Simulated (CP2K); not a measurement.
# GeSi2H7 (SMILES [SiH3][SiH2][GeH2]): IPEA1-xTB

Aim: the energy change on altering one bond length of GeSi2H7 at IPEA1-xTB, from 2 runs. 

The results are computed with CP2K 2026.2.

3 further runs of the same task are left out: 2 that didn't finish, 1 set aside as unsound or not needed.

## 1. The structure to begin with

The species is GeSi2H7 (10 atoms), meant as a doublet with charge 0. SMILES: `[SiH3][SiH2][GeH2]`. The shape comes from GFN2-xTB, which is rough for such elements, and wasn't checked as a minimum. This is one conformer, not always the lowest.

Bond lengths: Si1–Si2 2.326 Å, Si2–Ge3 2.391 Å, Si1–H4 1.467 Å, Si1–H5 1.463 Å, Si1–H6 1.464 Å, Si2–H7 1.471 Å, Si2–H8 1.471 Å, Ge3–H9 1.572 Å, Ge3–H10 1.572 Å. Some angles: Si1–Si2–Ge3 112.1°, Si1–Si2–H7 112.7°, Si1–Si2–H8 112.8°, Ge3–Si2–H7 107.5°, Ge3–Si2–H8 107.6°, Si2–Si1–H4 112.2°, Si2–Si1–H5 110.7°, Si2–Si1–H6 110.7°, Si2–Ge3–H9 102.2°, Si2–Ge3–H10 102.2°.

## 2. Energy and forces at IPEA1-xTB

Input file gas.inp:

```
&global
   project gas
   run_type ENERGY_FORCE
   print_level MEDIUM
&end global
&force_eval
   method QS
   &dft
      multiplicity 2
      uks T
      &qs
         method XTB
         eps_default 1.0E-10
         &xtb
            gfn_type TBLITE
            &tblite
               method IPEA1
            &end tblite
            check_atomic_charges F
         &end xtb
      &end qs
      &poisson
         periodic NONE
         poisson_solver ANALYTIC
      &end poisson
      &scf
         scf_guess ATOMIC
         eps_scf 1.0E-06
         max_scf 150
         added_mos 4
         &diagonalization
            algorithm STANDARD
         &end diagonalization
         &mixing
            method DIRECT_P_MIXING
            alpha 0.4
         &end mixing
      &end scf
      &print
         &moments
            periodic F
            reference COM
            max_moment 1
         &end moments
         &mo ON
            energies T
            occupation_numbers T
            ndigits 6
            &each
               qs_scf 0
            &end each
            add_last NUMERIC
         &end mo
         &hirshfeld OFF
         &end hirshfeld
      &end print
   &end dft
   ! structure
   &subsys
      &cell
         abc 17 15.7 15.8
         periodic NONE
      &end cell
      &coord
         Si     7.196005     8.814100     6.834285
         Si     8.421995     6.942570     7.470935
         Ge    10.359815     7.525220     8.744705
         H      6.004125     8.458580     6.056565
         H      8.008695     9.706860     6.007185
         H      6.745885     9.560720     8.009945
         H      7.635185     5.993140     8.273675
         H      8.870115     6.136200     6.324605
         H      9.776365     8.541130     9.792815
         H     10.995875     8.672780     7.878325
      &end coord
   &end subsys
   &print
      &forces ON
      &end forces
   &end print
&end force_eval
```

Run with:

```console
$ OMP_NUM_THREADS=1 cp2k.psmp -i gas.inp > gas.out 2>&1
```

The log of the run:

```text
CP2K| version string:                                       CP2K version 2026.2
[...]
 GLOBAL| Method name                                                        CP2K
[...]
 GLOBAL| Run type                                                   ENERGY_FORCE
[...]
                             - Atoms:                                         10
[...]
                             - Spherical basis functions:                     41
[...]
 Number of electrons:                                                         10
[...]
  *** SCF run converged in    15 steps ***
[...]
  Fermi energy:                                                -0.40922927842804
[...]
 TB_DIPOLE| Moment [Debye]         -3.72762792       0.45881526      -2.33328380
 TB_DIPOLE| Derivative [a.u.]       0.00000000       0.00000000       0.00000000
[...]
 ENERGY| Total FORCE_EVAL ( QS ) energy [hartree]             -9.936227628855185
 FORCES| Atomic forces [hartree/bohr]
 FORCES|   Atom     x               y               z               |f|
 FORCES|      1  1.02633290E-03  3.07572611E-03  9.17542200E-04   3.36976765E-03
 FORCES|      2  2.01452308E-02 -1.76095380E-03  1.26781636E-02   2.38677003E-02
 FORCES|      3 -2.94715008E-02  3.17327107E-02 -1.66865492E-02   4.64109385E-02
 FORCES|      4  8.18532226E-03  3.03415771E-03  5.39209833E-03   1.02606207E-02
 FORCES|      5 -5.64261786E-03 -3.89404474E-03  4.70981487E-03   8.31775672E-03
 FORCES|      6  2.05653431E-03 -3.05342431E-03 -7.54508139E-03   8.39529550E-03
 FORCES|      7  3.02521659E-03  2.49383227E-03 -3.42641340E-03   5.20686504E-03
 FORCES|      8 -1.94616702E-03  1.97296397E-03  4.49806343E-03   5.28324972E-03
 FORCES|      9  9.01268211E-03 -1.59422544E-02 -1.23408731E-02   2.20835020E-02
 FORCES|     10 -6.39103327E-03 -1.76587136E-02  1.18032346E-02   2.21808886E-02
 FORCES| Sum    -2.06432094E-16  1.21430643E-16 -2.42861287E-17
 FORCES| Total atomic force                                       2.40726871E-16
[...]
```

It took 0.5 s on 1 thread of Arm Neoverse N1, shared host; peak memory 0.14 GiB.

## 3. The distorted shape at the same level

Input file calc.inp:

```
&GLOBAL
 PROJECT_NAME calc
 RUN_TYPE ENERGY_FORCE
 PRINT_LEVEL MEDIUM
&END GLOBAL

&FORCE_EVAL
 METHOD QS
 &DFT
  CHARGE 0
  MULTIPLICITY 2
  LSD T
  &QS
   METHOD XTB
   EPS_DEFAULT 1.0E-10
   &XTB
    GFN_TYPE TBLITE
    &TBLITE
     METHOD IPEA1
    &END TBLITE
    CHECK_ATOMIC_CHARGES F
   &END XTB
  &END QS
  &POISSON
   PERIODIC NONE
   POISSON_SOLVER ANALYTIC
  &END POISSON
  &SCF
   SCF_GUESS ATOMIC
   EPS_SCF 1.0E-06
   MAX_SCF 150
   ADDED_MOS 4
   &DIAGONALIZATION
    ALGORITHM STANDARD
   &END DIAGONALIZATION
   &MIXING
    METHOD DIRECT_P_MIXING
    ALPHA 0.4
   &END MIXING
  &END SCF
  &PRINT
   &MOMENTS
    PERIODIC F
    REFERENCE COM
    MAX_MOMENT 1
   &END MOMENTS
   &MO ON
    ENERGIES T
    OCCUPATION_NUMBERS T
    NDIGITS 6
    &EACH
     QS_SCF 0
    &END EACH
    ADD_LAST NUMERIC
   &END MO
   &HIRSHFELD OFF
   &END HIRSHFELD
  &END PRINT
 &END DFT
 &SUBSYS
  &CELL
   ABC [angstrom] 17 16.7 15.8
   PERIODIC NONE
  &END CELL
  &COORD
   Si     7.196005     9.788813     6.834285
   Si     8.421995     7.917283     7.470935
   Ge    10.359815     8.499933     8.744705
   H      6.004125     9.433293     6.056565
   H      8.008695    10.681573     6.007185
   H      6.745885    10.535433     8.009945
   H      6.848378     6.018427     9.076412
   H      8.870115     7.110913     6.324605
   H      9.776365     9.515843     9.792815
   H     10.995875     9.647493     7.878325
  &END COORD
 &END SUBSYS
 &PRINT
  &FORCES ON
  &END FORCES
 &END PRINT
&END FORCE_EVAL
```

Run with:

```console
$ OMP_NUM_THREADS=1 cp2k.psmp -i calc.inp -o calc.out
```

The log of the run:

```text
CP2K| version string:                                       CP2K version 2026.2
[...]
 GLOBAL| Method name                                                        CP2K
[...]
 GLOBAL| Run type                                                   ENERGY_FORCE
[...]
                             - Atoms:                                         10
[...]
                             - Spherical basis functions:                     41
[...]
 Number of electrons:                                                         10
[...]
  *** SCF run converged in    24 steps ***
[...]
  Fermi energy:                                                -0.40608567906837
[...]
 TB_DIPOLE| Moment [Debye]         -3.06202167       1.05344735      -2.80130695
 TB_DIPOLE| Derivative [a.u.]       0.00000000       0.00000000       0.00000000
[...]
 ENERGY| Total FORCE_EVAL ( QS ) energy [hartree]             -9.785844909508016
 FORCES| Atomic forces [hartree/bohr]
 FORCES|   Atom     x               y               z               |f|
 FORCES|      1 -2.79827111E-03 -1.12985061E-04  3.01192601E-03   4.11275882E-03
 FORCES|      2  1.56938660E-02 -1.12508507E-02  2.33295491E-02   3.02844338E-02
 FORCES|      3 -4.10897582E-02  2.47433104E-02 -1.50983580E-02   5.02847894E-02
 FORCES|      4  8.39955061E-03  2.92159511E-03  5.43301571E-03   1.04214120E-02
 FORCES|      5 -4.92334765E-03 -5.09745957E-03  4.90487765E-03   8.61865830E-03
 FORCES|      6  2.53642533E-03 -3.88333518E-03 -7.55323456E-03   8.86369550E-03
 FORCES|      7  2.58520953E-02  2.82979529E-02 -2.10978118E-02   4.37518301E-02
 FORCES|      8 -5.60602959E-03  3.37521318E-04  9.19697871E-03   1.07761731E-02
 FORCES|      9  9.12034994E-03 -1.75911820E-02 -1.30577771E-02   2.37304870E-02
 FORCES|     10 -7.18488072E-03 -1.83645672E-02  1.09308343E-02   2.25469062E-02
 FORCES| Sum    -8.67361738E-17  1.24900090E-16 -1.38777878E-16
 FORCES| Total atomic force                                       2.05870095E-16
[...]
```

Run time: 0.56 s. Hardware: 1 thread of Arm Neoverse N1, shared host; peak memory 0.14 GiB.

## 4. Summary of results

At IPEA1-xTB:

```
                                                          quantity        value
                                         first shape: total energy  -9.93623 Eh
            first shape: dipole moment (from atomic charges alone)       4.42 D
                   first shape: HOMO energy (highest over α and β)    -11.27 eV
                    first shape: LUMO energy (lowest over α and β)    -11.00 eV
                             first shape: largest force on an atom   2.387 eV/Å
                                     distorted shape: total energy  -9.78584 Eh
        distorted shape: dipole moment (from atomic charges alone)       4.28 D
               distorted shape: HOMO energy (highest over α and β)    -11.19 eV
                distorted shape: LUMO energy (lowest over α and β)    -10.92 eV
                         distorted shape: largest force on an atom   2.586 eV/Å
energy change with the Si2–H7 bond stretched from 1.471 to 2.943 Å     4.092 eV
```

What this shows: With the Si2–H7 bond stretched from 1.471 to 2.943 Å the energy rises by 4.09 eV (94 kcal/mol). The first shape isn't relaxed at this level, so the change isn't measured from a minimum. The largest force (first shape) is 2.39 eV/Å: the shape isn't a stationary point for this species at this level. The dipole (first shape) comes from point charges on the atoms alone, without atomic dipoles, so it is partial. The dipole (distorted shape) comes from point charges on the atoms alone, without atomic dipoles, so it is partial.
